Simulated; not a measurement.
**LiMgSbPt: one candidate structure**

Aim: relax LiMgSbPt from this start, LaNiPO type (P4/nmm, No. 129), and see where it ends.

Program: an electronic-structure code. Level of theory: DFT PBE, scalar-relativistic, plane waves, PAW. These are calculated values, not measurements.

### 1 The structure to begin with

It takes space group P4/nmm (No. 129, tetragonal). The conventional cell has a = 4.120 Å, b = 4.120 Å, c = 8.248 Å, α = 90.00°, β = 90.00°, γ = 90.00°. Li (site symmetry -4m2) has 4 Sb at 2.31 Å in its first shell of neighbours. Mg (site symmetry 4mm) has 4 Pt at 2.42 Å in its first shell of neighbours. Sb (site symmetry 4mm) has 4 Li at 2.31 Å in its first shell of neighbours. Pt (site symmetry -4m2) has 4 Mg at 2.42 Å in its first shell of neighbours.

Structure file:

```xyz
8
Lattice="4.1198 0.0000 0.0000 0.0000 4.1198 0.0000 0.0000 0.0000 8.2475" Properties=species:S:1:pos:R:3 pbc="T T T"
Li    0.0000    0.0000    4.1238
Li    2.0599    2.0599    4.1238
Mg    2.0599    0.0000    1.2627
Mg    0.0000    2.0599    6.9848
Sb    2.0599    0.0000    5.1630
Sb    0.0000    2.0599    3.0846
Pt    0.0000    0.0000    0.0000
Pt    2.0599    2.0599    0.0000
```

### 2 Probe: one point at the start

input.yaml

```yaml
crystal:
  lattice:
    - [4.119798393, 0.0, 0.0]
    - [0.0, 4.119798393, 0.0]
    - [0.0, 0.0, 8.2475388606]
  atoms:
    - { symbol: Li, position: [0.0, 0.0, 0.5] }
    - { symbol: Li, position: [0.5, 0.5, 0.5] }
    - { symbol: Mg, position: [0.5, 0.0, 0.1531] }
    - { symbol: Mg, position: [0.0, 0.5, 0.8469] }
    - { symbol: Sb, position: [0.5, 0.0, 0.626] }
    - { symbol: Sb, position: [0.0, 0.5, 0.374] }
    - { symbol: Pt, position: [0.0, 0.0, 0.0] }
    - { symbol: Pt, position: [0.5, 0.5, 0.0] }
basis:
  ecutwfc: 420
kpoints:
  mp_grid: { grid: [4, 4, 2] }
hamiltonian:
  xc: pbe
scf:
  occupations: { method: gaussian, width: 0.1 }
  lower_state_search: "off"
output:
  forces: true
  stress: true
  eigenvalues: true
```

On the command line:

```console
$ dft run input.yaml --threads 1 --pin off --max-ram 2560MiB --backend cpu --events-out ev --progress --plain --runs-dir out
```

The program printed (excerpt; [...] marks lines left out):

```text
[...]
SCF converged after 8 iterations
Free energy (F): -42270.387283 eV
[...]
E sigma→0 (E₀):  -42270.376762 eV
Entropy (-TS):   -0.021043 eV (-2.630 meV/atom)
Fermi energy:    11.595591 eV
[...]
--- Forces (eV/Å), atoms counted from 1 ---
  atom   1  Li     0.00000000     0.00000000    -0.00000000
  atom   2  Li     0.00000000     0.00000000    -0.00000000
  atom   3  Mg     0.00000000     0.00000000     3.40754721
  atom   4  Mg     0.00000000     0.00000000    -3.40754721
  atom   5  Sb    -0.00000000     0.00000000     3.62850702
  atom   6  Sb    -0.00000000     0.00000000    -3.62850702
  atom   7  Pt     0.00000000     0.00000000    -0.00000000
  atom   8  Pt     0.00000000     0.00000000     0.00000000
[...]
--- Stress (GPa, compression-positive) ---
       21.443685       0.000000       0.000000
        0.000000      21.443685       0.000000
        0.000000       0.000000      12.713828
  P = ⅓ Tr σ = 18.5337 GPa (185.337 kbar)
--- Band table (eV; the first three rows and the last of 12) ---
[...]
```

Wall time 7.7 s (1 thread of Arm Neoverse V1, shared host); peak memory 0.43 GiB.

Read-out: pressure 18.5 GPa, largest force 3.63 eV/Å, gap on this mesh none (metal). With stress or forces this large, a rough relaxation on a coarse mesh goes ahead of the careful one.

[end of part 1 of 4]
